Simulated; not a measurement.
# LaTiO3: the cost of one run

All numbers below are computed with an electronic-structure code (DFT, r2SCAN, collinear spin, plane waves, PAW).

## Step 1: Geometry

It takes space group Pm-3m (No. 221, cubic). Conventional cell: a = 4.107 Å, b = 4.107 Å, c = 4.107 Å, α = 90.00°, β = 90.00°, γ = 90.00°. Ti (site symmetry m-3m) has 6 O at 2.05 Å as nearest neighbours. O (site symmetry 4/mmm) has 2 Ti at 2.05 Å and 4 La at 2.90 Å as nearest neighbours. La (site symmetry m-3m) has 12 O at 2.90 Å as nearest neighbours.

Coordinates:

```xyz
10
Lattice="4.1068 0.0000 0.0000 0.0000 4.1068 0.0000 0.0000 0.0000 8.2136" Properties=species:S:1:pos:R:3 pbc="T T T"
Ti    0.0000    0.0000    0.0000
Ti    0.0000    0.0000    4.1068
O     2.0534    0.0000    0.0000
O     2.0534    0.0000    4.1068
O     0.0000    2.0534    0.0000
O     0.0000    2.0534    4.1068
O     0.0000    0.0000    2.0534
O     0.0000    0.0000    6.1602
La    2.0534    2.0534    2.0534
La    2.0534    2.0534    6.1602
```

The first density is read from a saved solution for the starting cell.

## Step 2: The relaxation

File input.yaml:

```yaml
crystal:
  lattice:
    - [4.10680962, 0.0, 0.0]
    - [0.0, 4.10680962, 0.0]
    - [0.0, 0.0, 8.21361924]
  atoms:
    - { symbol: Ti, position: [0.0, 0.0, 0.0], spin: 1.0 }
    - { symbol: Ti, position: [0.0, 0.0, 0.5], spin: 1.0 }
    - { symbol: O, position: [0.5, 0.0, 0.0] }
    - { symbol: O, position: [0.5, 0.0, 0.5] }
    - { symbol: O, position: [0.0, 0.5, 0.0] }
    - { symbol: O, position: [0.0, 0.5, 0.5] }
    - { symbol: O, position: [0.0, 0.0, 0.25] }
    - { symbol: O, position: [0.0, 0.0, 0.75] }
    - { symbol: La, position: [0.5, 0.5, 0.25] }
    - { symbol: La, position: [0.5, 0.5, 0.75] }
kpoints:
  mp_grid: { grid: [6, 6, 3], shift: [0, 0, 0] }
magnetization:
  spin_polarized: true
scf:
  occupations: { method: fermi_dirac, width: 0.0517 }
  lower_state_search: "off"
hamiltonian:
  pseudopotentials: { kind: paw }
  xc: r2scan
basis:
  ecutwfc: 500
  fft_grid_basis: typed
relax:
  max_steps: 40
  cell: { p_target: 0.0 }
output:
  forces: true
  stress: true
  eigenvalues: true
  bader: true
  populations: true
  elf: true
  write_potential: true
  volumetric_format: npy
  dos:
    e_range: [-12, 8]
    de: 0.05
    projected: { site_lists: { La: [La], O: [O], Ti: [Ti] } }
  write_density: true
checkpoint:
  read: saved_state
```

Started as:

```sh
dft run input.yaml --threads 2 --pin off --max-ram 4096MiB --backend cpu --events-out ev --progress --plain --runs-dir out
```

**Question.** How long does this run take on 2 threads of Arm Neoverse V1, shared host, and how much memory does it need?

About 6.4 min, with a peak of 0.85 GiB.
